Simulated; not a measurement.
# LiNbBr: one candidate of a structure search, part 2 of 3

Aim: relax a trial structure of LiNbBr and see where it ends.

DFT PBE, scalar-relativistic, plane waves, PAW. Earlier steps stand in the parts before.

### 3 Coarse relaxation

input.yaml

```yaml
crystal:
  lattice:
    - [3.01940952, -3.08964364, 0.0]
    - [3.01940952, 3.08964364, 0.0]
    - [0.0, 0.0, 3.7818773]
  atoms:
    - { symbol: Li, position: [0.5, 0.5, 0.0] }
    - { symbol: Nb, position: [0.0, 0.0, 0.0] }
    - { symbol: Br, position: [0.5, 0.5, 0.5] }
basis:
  ecutwfc: 420
kpoints:
  mp_grid: { grid: [4, 4, 4] }
hamiltonian:
  xc: pbe
scf:
  occupations: { method: gaussian, width: 0.1 }
  lower_state_search: "off"
output:
  forces: true
  stress: true
  eigenvalues: true
  populations: true
magnetization:
  spin_polarized: true
relax:
  adjacent_minimum: "off"
  f_tol: 0.04
  max_steps: 70
  cell: { stress_tol: 0.4 }
```

Started as:

```bash
dft run input.yaml --threads 1 --pin off --max-ram 2048MiB --backend cpu --events-out ev --progress --plain --runs-dir out
```

What it wrote:

```text
Warning: RAYON_NUM_THREADS=1 ignored (pool sized by the plan → 1); use --threads N
band count auto-derived: 17 (N_el = 23.0; filled up to band 12; 16 by the electrons, moments and atoms)
Engine: dft, aarch64-unknown-linux-gnu
[... 5 set-up lines as earlier in the session ...]
  parameter kappa = 0.804
  parameter beta = 0.06672455060314922
  exchange = pbe_x(kappa = kappa, mu = beta*pi^2/3)
  correlation = pbe_c(beta = beta)
Crystal: 3 atoms, lattice volume = 70.562 Å³
Basis set: ecut = 420 eV, 1389 PW (Γ), exchange–correlation on 60×60×54 points (8 copies of the dense FFT grid, shifted against one another)
Bands: 17, of which v1, the nominal top of the filled ones, is band 12 counted from 1 (11 counted from 0)
[... 1 set-up line as earlier in the session ...]
Space group: Cmmm (ITA 65), of the structure as read, at distance tolerance 4.1e-5 Å
k-points: 21 of 64
Non-local potential: Li, projectors of the file, l = 0: 3, l = 1: 2, l = 2: 1
Non-local potential: Nb, projectors of the file, l = 0: 3, l = 1: 2, l = 2: 2, l = 3: 1
Non-local potential: Br, projectors of the file, l = 0: 2, l = 1: 2, l = 2: 2
PAW form: soft (Blöchl's): semilocal exchange-correlation on the pseudo side does not see the compensation charge
PAW one-centre angular grid: Li, 110 points (default); XC on 64 Gauss nodes
PAW one-centre angular grid: Nb, 590 points (default); XC on 64 Gauss nodes
PAW one-centre angular grid: Br, 110 points (default); XC on 64 Gauss nodes
Initial density: superposition of atomic densities (chi_scale 0.1, normalization cell, long waves kept (reshape's long-wave potential 0.00 eV rms))
Initial wavefunctions: pseudopotential atomic-orbital guess
Functional: x = pbe(κ = 0.804, μ = 0.2195149727645171), c = pbe(β = 0.06672455060314922)
SCF iter   1: F=—  HF=-7535.863582 eV  |F-HF|=—  |Δ(HF+E_count)|=         —  Δρ=2.27e-2 (↑2.27e-2 ↓2.27e-2)  dr2=2.16e0  dr2_m=0.00e0  M=0.000 μB ∫|m|=0.000 μB  β_m=0.30  ethr=3.10e-3  ⟨swp⟩=6.0  Hψ=1940  notcnv=0
preconditioner: auto → Kerker (q_TF=auto, 2.263 Å⁻¹)  [metal: Δε(μ)=0.015 eV  Ē_g=6.503 eV  σ=0.100 eV  W_gap=0.09  n_scr=18 (ndim 8)  ℏωp=15.9 eV  f_vac=0.000  D(μ)=7.63/eV (n_scr^D=100)]
spin=Collinear: Kerker preconditioning applied to the charge; magnetization (m = ρ↑ − ρ↓) channel mixes plain (no charge-response kernel on spin).
SCF iter   2: F=—  HF=-7532.976962 eV  |F-HF|=—  |Δ(HF+E_count)|=    2.89e0  Δρ=7.85e-2 (↑7.85e-2 ↓6.12e-2)  dr2=1.26e0  dr2_m=3.04e0  M=4.977 μB ∫|m|=4.977 μB  ethr=3.10e-3  ⟨swp⟩=2.0  Hψ=606  notcnv=0  defer=4
Mixer restart at iter 2: flushing history
SCF iter   3: F=—  HF=-7536.023194 eV  |F-HF|=—  |Δ(HF+E_count)|=         —  Δρ=2.53e-2 (↑2.53e-2 ↓1.54e-2)  dr2=2.10e0  dr2_m=3.30e-2  M=4.903 μB ∫|m|=4.904 μB  β_m=0.30  ethr=3.10e-3  ⟨swp⟩=4.0  Hψ=1977  notcnv=0  defer=9
SCF iter   4: F=—  HF=-7535.680251 eV  |F-HF|=—  |Δ(HF+E_count)|=   3.43e-1  Δρ=1.20e-2 (↑1.01e-2 ↓1.20e-2)  dr2=5.40e-1  dr2_m=1.16e-2  M=4.785 μB ∫|m|=4.785 μB  β_m=0.43  ethr=3.10e-3  ⟨swp⟩=2.0  Hψ=1230  notcnv=0  defer=42
SCF iter   5: F=—  HF=-7535.566467 eV  |F-HF|=—  |Δ(HF+E_count)|=   1.14e-1  Δρ=7.95e-3 (↑7.95e-3 ↓6.48e-3)  dr2=7.85e-2  dr2_m=2.39e-2  M=4.538 μB ∫|m|=4.538 μB  β_m=0.71  ethr=2.35e-3  ⟨swp⟩=2.1  Hψ=961  notcnv=0  defer=42
SCF iter   6: F=—  HF=-7535.557649 eV  |F-HF|=—  |Δ(HF+E_count)|=   8.82e-3  Δρ=1.84e-3 (↑1.84e-3 ↓1.28e-3)  dr2=8.19e-3  dr2_m=6.23e-4  M=4.432 μB ∫|m|=4.432 μB  β_m=0.74  ethr=3.41e-4  ⟨swp⟩=2.0  Hψ=1344  notcnv=0  defer=44
SCF iter   7: F=—  HF=-7535.557865 eV  |F-HF|=—  |Δ(HF+E_count)|=   2.16e-4  Δρ=8.71e-4 (↑8.71e-4 ↓6.72e-4)  dr2=1.83e-3  dr2_m=1.73e-4  M=4.448 μB ∫|m|=4.448 μB  β_m=0.87  ethr=3.56e-5  ⟨swp⟩=1.7  Hψ=907  notcnv=0  defer=44
SCF iter   8: F=—  HF=-7535.558195 eV  |F-HF|=—  |Δ(HF+E_count)|=   3.30e-4  Δρ=3.12e-4 (↑3.12e-4 ↓1.19e-4)  dr2=1.31e-4  dr2_m=1.61e-5  M=4.459 μB ∫|m|=4.459 μB  β_m=0.94  ethr=7.95e-6  ⟨swp⟩=2.1  Hψ=906  notcnv=0  defer=44
SCF iter   9: F=—  HF=-7535.558229 eV  |F-HF|=—  |Δ(HF+E_count)|=   3.37e-5  Δρ=6.83e-5 (↑6.83e-5 ↓4.01e-5)  dr2=4.13e-6  dr2_m=1.11e-6  M=4.457 μB ∫|m|=4.458 μB  β_m=0.97  ethr=5.70e-7  ⟨swp⟩=2.4  Hψ=971  notcnv=0  defer=44
SCF iter  10: F=—  HF=-7535.558239 eV  |F-HF|=—  |Δ(HF+E_count)|=   9.59e-6  Δρ=1.32e-5 (↑1.32e-5 ↓9.50e-6)  dr2=1.52e-7  dr2_m=3.64e-8  M=4.457 μB ∫|m|=4.457 μB  β_m=0.98  ethr=1.79e-8  ⟨swp⟩=2.5  Hψ=1166  notcnv=0  defer=44
SCF iter  11: F=-7535.558239 eV  HF=-7535.558239 eV  |F-HF|=1.63e-8  |Δ(HF+E_count)|=   2.70e-7  Δρ=4.07e-6 (↑4.07e-6 ↓2.63e-6)  dr2=1.44e-8  dr2_m=4.00e-9  M=4.457 μB ∫|m|=4.457 μB  ethr=4.35e-10  ⟨swp⟩=7.7  Hψ=3264  notcnv=0
SCF 1 converged in 11 iterations: F = -7535.558239 eV  dr2 = 1.44e-8
relax step   1: F+E_penalty+E_count = -7535.55823895 eV  Δ(F+E_penalty+E_count) = +0.000e0 eV  max|allowed force component| = 2.104e-30 eV/Å  Δτ_max = 0.0000 Å  P = +10.787 GPa  Ω = 70.562 Å³  (11 SCF iters, dr2 threshold 1.00e-7 eV, accepted)
Crystal: 3 atoms, lattice volume = 73.077 Å³
Basis set: ecut = 420 eV, 1425 PW (Γ), exchange–correlation on 60×60×54 points (8 copies of the dense FFT grid, shifted against one another)
Initial density: handed on by an earlier stage of this run
Initial wavefunctions: those handed on with the density
iter 1 solved again at ethr=4.03e-5 eV; its pass at ethr=3.10e-3 eV (dr2=9.26e-3 eV) is discarded
SCF iter   1: F=—  HF=-7536.170296 eV  |F-HF|=—  |Δ(HF+E_count)|=         —  Δρ=3.21e-3 (↑3.21e-3 ↓2.25e-3)  dr2=1.04e-2  dr2_m=2.84e-3  M=4.499 μB ∫|m|=4.499 μB  β_m=0.30  ethr=4.03e-5  ⟨swp⟩=2.1  Hψ=4673  notcnv=0
preconditioner: auto → Kerker (q_TF=auto, 2.250 Å⁻¹)  [metal: Δε(μ)=0.036 eV  Ē_g=5.416 eV  σ=0.100 eV  W_gap=0.20  n_scr=18 (ndim 8)  ℏωp=14.4 eV  f_vac=0.000  D(μ)=4.52/eV (n_scr^D=48)]
spin=Collinear: Kerker preconditioning applied to the charge; magnetization (m = ρ↑ − ρ↓) channel mixes plain (no charge-response kernel on spin).
SCF iter   2: F=—  HF=-7536.170891 eV  |F-HF|=—  |Δ(HF+E_count)|=   5.96e-4  Δρ=2.42e-3 (↑2.42e-3 ↓1.60e-3)  dr2=5.95e-3  dr2_m=1.56e-3  M=4.495 μB ∫|m|=4.496 μB  β_m=0.65  ethr=4.03e-5  ⟨swp⟩=1.5  Hψ=754  notcnv=0
SCF iter   3: F=—  HF=-7536.172626 eV  |F-HF|=—  |Δ(HF+E_count)|=   1.73e-3  Δρ=4.43e-4 (↑4.43e-4 ↓2.30e-4)  dr2=4.35e-4  dr2_m=3.19e-5  M=4.498 μB ∫|m|=4.498 μB  β_m=0.74  ethr=2.59e-5  ⟨swp⟩=2.1  Hψ=1166  notcnv=0
SCF iter   4: F=—  HF=-7536.172589 eV  |F-HF|=—  |Δ(HF+E_count)|=   3.70e-5  Δρ=1.69e-4 (↑1.69e-4 ↓1.54e-4)  dr2=7.03e-5  dr2_m=7.61e-6  M=4.503 μB ∫|m|=4.504 μB  β_m=0.87  ethr=1.89e-6  ⟨swp⟩=1.9  Hψ=936  notcnv=0
SCF iter   5: F=—  HF=-7536.172648 eV  |F-HF|=—  |Δ(HF+E_count)|=   5.96e-5  Δρ=6.03e-5 (↑6.03e-5 ↓4.06e-5)  dr2=4.18e-6  dr2_m=7.48e-7  M=4.509 μB ∫|m|=4.509 μB  β_m=0.93  ethr=3.06e-7  ⟨swp⟩=2.2  Hψ=963  notcnv=0
iter 6 did not close the SCF: its close was put off for a magnetic moment that had not settled (scf_convergence_deferred on its scf_iter line)
SCF iter   6: F=-7536.172657 eV  HF=-7536.172657 eV  |F-HF|=3.84e-7  |Δ(HF+E_count)|=   8.49e-6  Δρ=1.91e-5 (↑1.91e-5 ↓1.04e-5)  dr2=2.53e-7  dr2_m=5.78e-8  M=4.510 μB ∫|m|=4.511 μB  β_m=0.97  ethr=1.30e-9  ⟨swp⟩=4.3  Hψ=3662  notcnv=0
SCF iter   7: F=-7536.172657 eV  HF=-7536.172657 eV  |F-HF|=2.91e-8  |Δ(HF+E_count)|=   5.06e-7  Δρ=7.06e-6 (↑7.06e-6 ↓3.33e-6)  dr2=3.40e-8  dr2_m=9.52e-9  M=4.511 μB ∫|m|=4.511 μB  ethr=1.10e-9  ⟨swp⟩=2.1  Hψ=2522  notcnv=0
SCF 2 converged in 7 iterations: F = -7536.172657 eV  dr2 = 3.40e-8
relax step   2: F+E_penalty+E_count = -7536.17265712 eV  Δ(F+E_penalty+E_count) = -6.144e-1 eV  max|allowed force component| = 2.104e-30 eV/Å  Δτ_max = 0.0000 Å  P = +6.617 GPa  Ω = 73.077 Å³  energy of the carried Pulay correction = -2.482e-4 eV  (7 SCF iters, dr2 threshold 3.00e-7 eV, accepted)
Crystal: 3 atoms, lattice volume = 75.253 Å³
Basis set: ecut = 420 eV, 1447 PW (Γ), exchange–correlation on 60×60×54 points (8 copies of the dense FFT grid, shifted against one another)
iter 1 solved again at ethr=2.75e-5 eV; its pass at ethr=3.10e-3 eV (dr2=6.32e-3 eV) is discarded
SCF iter   1: F=—  HF=-7536.558947 eV  |F-HF|=—  |Δ(HF+E_count)|=         —  Δρ=3.47e-3 (↑3.47e-3 ↓2.48e-3)  dr2=7.41e-3  dr2_m=4.63e-3  M=4.459 μB ∫|m|=4.459 μB  β_m=0.30  ethr=2.75e-5  ⟨swp⟩=2.1  Hψ=4735  notcnv=0
preconditioner: auto → Kerker (q_TF=auto, 2.239 Å⁻¹)  [metal: Δε(μ)=0.033 eV  Ē_g=5.308 eV  σ=0.100 eV  W_gap=0.19  n_scr=18 (ndim 8)  ℏωp=14.2 eV  f_vac=0.000  D(μ)=4.80/eV (n_scr^D=56)]
spin=Collinear: Kerker preconditioning applied to the charge; magnetization (m = ρ↑ − ρ↓) channel mixes plain (no charge-response kernel on spin).
SCF iter   2: F=—  HF=-7536.562402 eV  |F-HF|=—  |Δ(HF+E_count)|=   3.46e-3  Δρ=2.58e-3 (↑2.58e-3 ↓1.74e-3)  dr2=4.57e-3  dr2_m=2.42e-3  M=4.455 μB ∫|m|=4.456 μB  β_m=0.65  ethr=2.75e-5  ⟨swp⟩=1.6  Hψ=929  notcnv=0
SCF iter   3: F=—  HF=-7536.563262 eV  |F-HF|=—  |Δ(HF+E_count)|=   8.60e-4  Δρ=3.30e-4 (↑3.30e-4 ↓2.89e-4)  dr2=6.70e-4  dr2_m=5.25e-6  M=4.445 μB ∫|m|=4.445 μB  β_m=0.82  ethr=1.99e-5  ⟨swp⟩=2.0  Hψ=1229  notcnv=0
SCF iter   4: F=—  HF=-7536.563319 eV  |F-HF|=—  |Δ(HF+E_count)|=   5.72e-5  Δρ=2.82e-4 (↑2.82e-4 ↓1.58e-4)  dr2=1.13e-4  dr2_m=2.10e-5  M=4.450 μB ∫|m|=4.450 μB  β_m=0.80  ethr=2.91e-6  ⟨swp⟩=2.1  Hψ=1176  notcnv=0
SCF iter   5: F=—  HF=-7536.563179 eV  |F-HF|=—  |Δ(HF+E_count)|=   1.40e-4  Δρ=6.56e-5 (↑6.29e-5 ↓6.56e-5)  dr2=1.52e-5  dr2_m=1.16e-6  M=4.448 μB ∫|m|=4.448 μB  β_m=0.90  ethr=4.91e-7  ⟨swp⟩=2.2  Hψ=1081  notcnv=0
SCF iter   6: F=—  HF=-7536.563190 eV  |F-HF|=—  |Δ(HF+E_count)|=   1.05e-5  Δρ=4.18e-5 (↑4.18e-5 ↓3.07e-5)  dr2=3.08e-6  dr2_m=5.26e-7  M=4.446 μB ∫|m|=4.446 μB  β_m=0.95  ethr=6.63e-8  ⟨swp⟩=2.0  Hψ=1132  notcnv=0
SCF iter   7: F=—  HF=-7536.563193 eV  |F-HF|=—  |Δ(HF+E_count)|=   3.02e-6  Δρ=3.02e-5 (↑3.02e-5 ↓1.91e-5)  dr2=1.05e-6  dr2_m=2.85e-7  M=4.444 μB ∫|m|=4.444 μB  β_m=0.98  ethr=1.34e-8  ⟨swp⟩=2.1  Hψ=950  notcnv=0
iter 8 did not close the SCF: its close was put off for a magnetic moment that had not settled (scf_convergence_deferred on its scf_iter line)
SCF iter   8: F=-7536.563194 eV  HF=-7536.563194 eV  |F-HF|=1.48e-7  |Δ(HF+E_count)|=   1.28e-6  Δρ=1.03e-5 (↑1.03e-5 ↓9.81e-6)  dr2=1.23e-7  dr2_m=4.68e-8  M=4.442 μB ∫|m|=4.442 μB  β_m=0.99  ethr=1.30e-9  ⟨swp⟩=3.3  Hψ=2812  notcnv=0
iter 9 did not close the SCF: its close was put off for a magnetic moment that had not settled (scf_convergence_deferred on its scf_iter line)
SCF iter   9: F=-7536.563194 eV  HF=-7536.563194 eV  |F-HF|=1.18e-8  |Δ(HF+E_count)|=   6.30e-7  Δρ=1.09e-5 (↑1.09e-5 ↓5.67e-6)  dr2=1.12e-7  dr2_m=3.59e-8  M=4.440 μB ∫|m|=4.440 μB  β_m=0.99  ethr=5.36e-10  ⟨swp⟩=2.6  Hψ=2517  notcnv=0
SCF iter  10: F=-7536.563195 eV  HF=-7536.563195 eV  |F-HF|=3.76e-9  |Δ(HF+E_count)|=   1.47e-7  Δρ=1.09e-6 (↑1.09e-6 ↓9.61e-7)  dr2=2.08e-9  dr2_m=2.87e-10  M=4.439 μB ∫|m|=4.439 μB  ethr=4.88e-10  ⟨swp⟩=2.1  Hψ=2389  notcnv=0
SCF 3 converged in 10 iterations: F = -7536.563195 eV  dr2 = 2.08e-9
relax step   3: F+E_penalty+E_count = -7536.56319461 eV  Δ(F+E_penalty+E_count) = -3.905e-1 eV  max|allowed force component| = 2.104e-30 eV/Å  Δτ_max = 0.0000 Å  P = +3.518 GPa  Ω = 75.253 Å³  energy of the carried Pulay correction = -4.558e-4 eV  (10 SCF iters, dr2 threshold 3.00e-7 eV, accepted)
[... from here on, the SCF cycles and remarks between the steps are left out ...]
relax step   4: F+E_penalty+E_count = -7536.82091741 eV  Δ(F+E_penalty+E_count) = -2.577e-1 eV  max|allowed force component| = 3.418e-30 eV/Å  Δτ_max = 0.0000 Å  P = +1.139 GPa  Ω = 76.073 Å³  energy of the carried Pulay correction = -5.325e-4 eV  (10 SCF iters, dr2 threshold 3.00e-7 eV, accepted)
relax step   5: F+E_penalty+E_count = -7537.00517395 eV  Δ(F+E_penalty+E_count) = -1.843e-1 eV  max|allowed force component| = 1.622e-29 eV/Å  Δτ_max = 0.0000 Å  P = +0.578 GPa  Ω = 72.087 Å³  energy of the carried Pulay correction = -1.523e-4 eV  (11 SCF iters, dr2 threshold 3.00e-7 eV, accepted)
relax step   6: F+E_penalty+E_count = -7537.12403111 eV  Δ(F+E_penalty+E_count) = -1.189e-1 eV  max|allowed force component| = 1.262e-29 eV/Å  Δτ_max = 0.0000 Å  P = -0.566 GPa  Ω = 67.853 Å³  energy of the carried Pulay correction = +2.751e-4 eV  (11 SCF iters, dr2 threshold 3.00e-7 eV, accepted)
relax step   7: F+E_penalty+E_count = -7537.16048952 eV  Δ(F+E_penalty+E_count) = -3.646e-2 eV  max|allowed force component| = 7.494e-29 eV/Å  Δτ_max = 0.0000 Å  P = +0.058 GPa  Ω = 62.576 Å³  energy of the carried Pulay correction = +8.469e-4 eV  (12 SCF iters, dr2 threshold 3.00e-7 eV, accepted)
relax step   8: F+E_penalty+E_count = -7537.16430144 eV  Δ(F+E_penalty+E_count) = -3.812e-3 eV  max|allowed force component| = 9.203e-31 eV/Å  Δτ_max = 0.0000 Å  P = -0.479 GPa  Ω = 64.269 Å³  energy of the carried Pulay correction = +6.596e-4 eV  (10 SCF iters, dr2 threshold 3.00e-7 eV, accepted)
relax step   9: F+E_penalty+E_count = -7537.16589245 eV  Δ(F+E_penalty+E_count) = -1.591e-3 eV  max|allowed force component| = 2.104e-30 eV/Å  Δτ_max = 0.0000 Å  P = +0.221 GPa  Ω = 62.820 Å³  energy of the carried Pulay correction = +8.204e-4 eV  (9 SCF iters, dr2 threshold 3.00e-7 eV, accepted)
relax step  10: F+E_penalty+E_count = -7537.17721802 eV  Δ(F+E_penalty+E_count) = -1.133e-2 eV  max|allowed force component| = 1.841e-30 eV/Å  Δτ_max = 0.0000 Å  P = +0.500 GPa  Ω = 62.820 Å³  stress off target by 9.61e-1 GPa  SCF on the basis re-selected at this cell (its energy is not comparable with the rows above)  (7 SCF iters)
relax step  11: F+E_penalty+E_count = -7537.17942423 eV  Δ(F+E_penalty+E_count) = -2.206e-3 eV  max|allowed force component| = 9.203e-31 eV/Å  Δτ_max = 0.0000 Å  P = +0.052 GPa  Ω = 63.803 Å³  energy of the carried Pulay correction = -1.045e-4 eV  (7 SCF iters, dr2 threshold 3.00e-7 eV, accepted)
iter 1 solved again at ethr=2.15e-8 eV; its pass at ethr=3.10e-3 eV (dr2=4.95e-6 eV) is discarded
SCF iter   1: F=—  HF=-7537.179510 eV  |F-HF|=—  |Δ(HF+E_count)|=         —  Δρ=2.09e-5 (↑2.09e-5 ↓1.84e-5)  dr2=6.64e-8  dr2_m=6.20e-9  M=2.206 μB ∫|m|=2.230 μB  β_m=0.30  ethr=2.15e-8  ⟨swp⟩=4.2  Hψ=6086  notcnv=0
preconditioner: auto → Kerker (q_TF=auto, 2.302 Å⁻¹)  [metal: Δε(μ)=0.079 eV  Ē_g=7.318 eV  σ=0.100 eV  W_gap=0.42  n_scr=14 (ndim 8)  ℏωp=16.8 eV  f_vac=0.000  D(μ)=3.40/eV (n_scr^D=28)]
spin=Collinear: Kerker preconditioning applied to the charge; magnetization (m = ρ↑ − ρ↓) channel mixes plain (no charge-response kernel on spin).
SCF iter   2: F=—  HF=-7537.179513 eV  |F-HF|=—  |Δ(HF+E_count)|=   3.40e-6  Δρ=1.49e-5 (↑1.49e-5 ↓1.30e-5)  dr2=3.93e-8  dr2_m=3.56e-9  M=2.206 μB ∫|m|=2.230 μB  β_m=0.65  ethr=2.89e-10  ⟨swp⟩=1.9  Hψ=848  notcnv=0
SCF iter   3: F=—  HF=-7537.179519 eV  |F-HF|=—  |Δ(HF+E_count)|=   5.30e-6  Δρ=1.30e-6 (↑1.30e-6 ↓1.06e-6)  dr2=3.27e-9  dr2_m=1.66e-10  M=2.206 μB ∫|m|=2.230 μB  β_m=0.82  ethr=1.71e-10  ⟨swp⟩=2.0  Hψ=1040  notcnv=0
SCF iter   4: F=-7537.179519 eV  HF=-7537.179519 eV  |F-HF|=3.32e-9  |Δ(HF+E_count)|=   1.29e-8  Δρ=5.04e-7 (↑5.04e-7 ↓4.52e-7)  dr2=4.44e-10  dr2_m=1.07e-11  M=2.206 μB ∫|m|=2.230 μB  ethr=8.35e-12  ⟨swp⟩=5.7  Hψ=2766  notcnv=0
SCF 12 converged in 4 iterations: F = -7537.179519 eV  dr2 = 4.44e-10
relax step  12: F+E_penalty+E_count = -7537.17951858 eV  Δ(F+E_penalty+E_count) = -9.435e-5 eV  max|allowed force component| = 1.052e-30 eV/Å  Δτ_max = 0.0000 Å  P = +0.051 GPa  Ω = 63.803 Å³  stress off target by 1.71e-1 GPa  SCF on the basis re-selected at this cell (its energy is not comparable with the rows above)  (4 SCF iters)
basis re-selected at this cell: Δ(F+E_penalty+E_count) = -9.435e-5 eV, ΔP = -0.000 GPa vs the last step (what re-selecting the basis moved, of the pressure what is left beyond the Pulay correction that the steps carried, after the strain that the cell walked since its last selection, with what the two solves' SCF thresholds leave and, on support functions, any second-order correction that the steps lacked; it is no measure of the basis error at this ecutwfc). This SCF's stress stands 1.71e-1 GPa from its target on what of the cell is left free (relax.cell.stress_tol is 4.00e-1 GPa) and its largest allowed force component is 1.05e-30 eV/Å (relax.f_tol is 4.00e-2 eV/Å): within both
SCF converged after 4 iterations
Magnetization: 2.2057 μB (12.6028 up, 10.3972 down)
Absolute magnetization: 2.2322 μB (∫|ρ↑−ρ↓|, with the PAW one-centre terms)
Spin contamination: 0.0455 ħ² per cell (⟨S²⟩ above its minimum at these occupations)
Per-site moments (μB) at R_I (Å): [(0.07014838810530558, 0.9749859116277743), (1.3392970025393187, 1.071569304524992), (-0.005711601495483719, 0.9749859116277743)]
Free energy (F): -7537.179519 eV
Harris-Foulkes:  -7537.179519 eV  (|F-HF|=3.32e-9)
Internal energy: -7537.162508 eV  (E = F + TS)
E sigma→0 (E₀):  -7537.171013 eV
Entropy (-TS):   -0.017010 eV (-5.670 meV/atom)
Fermi energy:    8.322751 eV
--- Per-component energies (eV) ---
  E_band       = -264.117585
  E_kinetic    = 546.659835
  E_local      = -1394.912086  (includes V_loc(G=0)·N_el)
  E_nonlocal   = 161.863458
  E_hartree    = 440.564203
  E_xc         = -447.033688
  E_vxc        = -325.507998  (∫ρ·V_xc dr)
  E_paw        = -5342.615216  (= ΣΔE_a)
  E_vpaw       = -133.349145  (= ΣTr[D̂ρ^β])
  E_aug_tail   = 0.000017  (compensation charges beyond the density's cutoff)
  E_ewald      = -1501.689031
  E_smearing   = -0.017010  (= −TS)
  E_closure    = -0.000000  (closes the sum)
  Σ components = -7537.179519   (vs F -7537.179519, Δ=0.00e0)
--- Forces (eV/Å), atoms counted from 1 ---
  atom   1  Li     0.00000000     0.00000000     0.00000000
  atom   2  Nb     0.00000000     0.00000000     0.00000000
  atom   3  Br     0.00000000     0.00000000     0.00000000
  max |Σ_I F_I| component: 1.58e-30 eV/Å
--- Stress (GPa, compression-positive) ---
       -0.009583       0.000000       0.000000
        0.000000      -0.007097       0.000000
        0.000000       0.000000       0.171086
  P = ⅓ Tr σ = 0.0515 GPa (0.515 kbar)
--- Band table (eV; the first three rows and the last of 42) ---
  k-point 0 ↑: bands = ["-47.4336", "-37.5518", "-23.8206", "-23.4262", "-23.4262", "-8.1703", "2.7517", "5.0357", "5.0358", "5.3926", "6.7573", "7.1215", "8.3526", "8.3528", "8.5522", "14.6160", "14.6160"]
  k-point 1 ↑: bands = ["-47.4335", "-37.5518", "-23.8225", "-23.4261", "-23.4261", "-8.1657", "2.2663", "4.9651", "4.9653", "6.4133", "6.8104", "7.6612", "8.5619", "8.6233", "8.6233", "12.4363", "13.6775"]
  k-point 2 ↑: bands = ["-47.4335", "-37.5517", "-23.8243", "-23.4260", "-23.4260", "-8.1611", "1.9370", "4.8995", "4.8996", "6.8658", "7.1660", "8.5716", "8.9382", "8.9383", "9.6098", "9.8714", "12.9040"]
  k-point 20 ↓: bands = ["-46.3928", "-37.5024", "-22.5367", "-22.3547", "-22.3547", "-7.6713", "3.1502", "3.1502", "3.4302", "9.2426", "9.2429", "9.4650", "9.8603", "9.8604", "10.1190", "10.8349", "11.3217"]
--- Relaxed structure (10 steps of the walk, 10 accepted, 2 SCFs on fresh bases) ---
  F+E_penalty+E_count = -7537.17951858 eV   max|allowed force component| = 1.052e-30 eV/Å   (the final SCF, on the basis selected at the relaxed cell)
  cell:  # Å, volume = 63.8032 Å³
    - [2.5978356437048604, -2.597743768545435, 0.0]
    - [2.5978356437048604, 2.597743768545435, 0.0]
    - [0.0, 0.0, 4.727204420013451]
  atoms:
    - { symbol: Li, position: [0.5, 0.5, 0.0] }
    - { symbol: Nb, position: [-3.0065318996378645e-35, -3.0065318996378645e-35, 0.0] }
    - { symbol: Br, position: [0.5, 0.5, 0.5] }
--- Löwdin populations: 3 sites ---
  site symbol       q [e]    m [muB]
     0     Li      2.4690     0.0197
     1     Nb     13.0715     2.1551
     2     Br      7.2483    -0.0037
  spilling = 0.009182 (of n_electrons = 23.000000)
```

Wall time 50 s (1 thread of Arm Neoverse V1, shared host); peak memory 0.34 GiB.

Relaxation path:

| step | E - E(step 1) (eV/cell) | largest force component (eV/Å) | pressure (GPa) | volume (Å³) |
| --- | --- | --- | --- | --- |
| 1 | 0.0000 | 0.0000 | 10.79 | 70.56 |
| 2 | -0.6144 | 0.0000 | 6.62 | 73.08 |
| 3 | -1.0050 | 0.0000 | 3.52 | 75.25 |
| 4 | -1.2627 | 0.0000 | 1.14 | 76.07 |
| 5 | -1.4469 | 0.0000 | 0.58 | 72.09 |
| 6 | -1.5658 | 0.0000 | -0.57 | 67.85 |
| 7 | -1.6023 | 0.0000 | 0.06 | 62.58 |
| 8 | -1.6061 | 0.0000 | -0.48 | 64.27 |
| 9 | -1.6077 | 0.0000 | 0.22 | 62.82 |
| 10 | -1.6190 | 0.0000 | 0.50 | 62.82 |
| 11 | -1.6212 | 0.0000 | 0.05 | 63.80 |
| 12 | -1.6213 | 0.0000 | 0.05 | 63.80 |

Step 1 is the start. Steps 10, 12 each repeat the geometry before them on a plane-wave basis chosen anew, so the energy can jump there without any move.

Lengths and angles in the start's conventional setting:

|  | before | after | change |
| --- | --- | --- | --- |
| a (Å) | 6.039 | 5.196 | -14.0 % |
| b (Å) | 6.179 | 5.195 | -15.9 % |
| c (Å) | 3.782 | 4.727 | +25.0 % |
| volume (Å³/atom) | 23.52 | 21.27 | -9.6 % |
| shortest distance (Å) | 1.891 | 2.364 | +25.0 % |
| space group (0.01 Å) | Cmmm | P4/mmm | changed |

Per atom:

```
atom  moment in the atom's sphere (μB)  Löwdin electrons
 Li1                              0.07              2.47
 Nb2                              1.34             13.07
 Br3                             -0.01              7.25
```

The Löwdin counts miss 0.21 of the 23 electrons, which the atomic orbitals do not span, so they are no charges.

(Continued in part 3 of 3.)
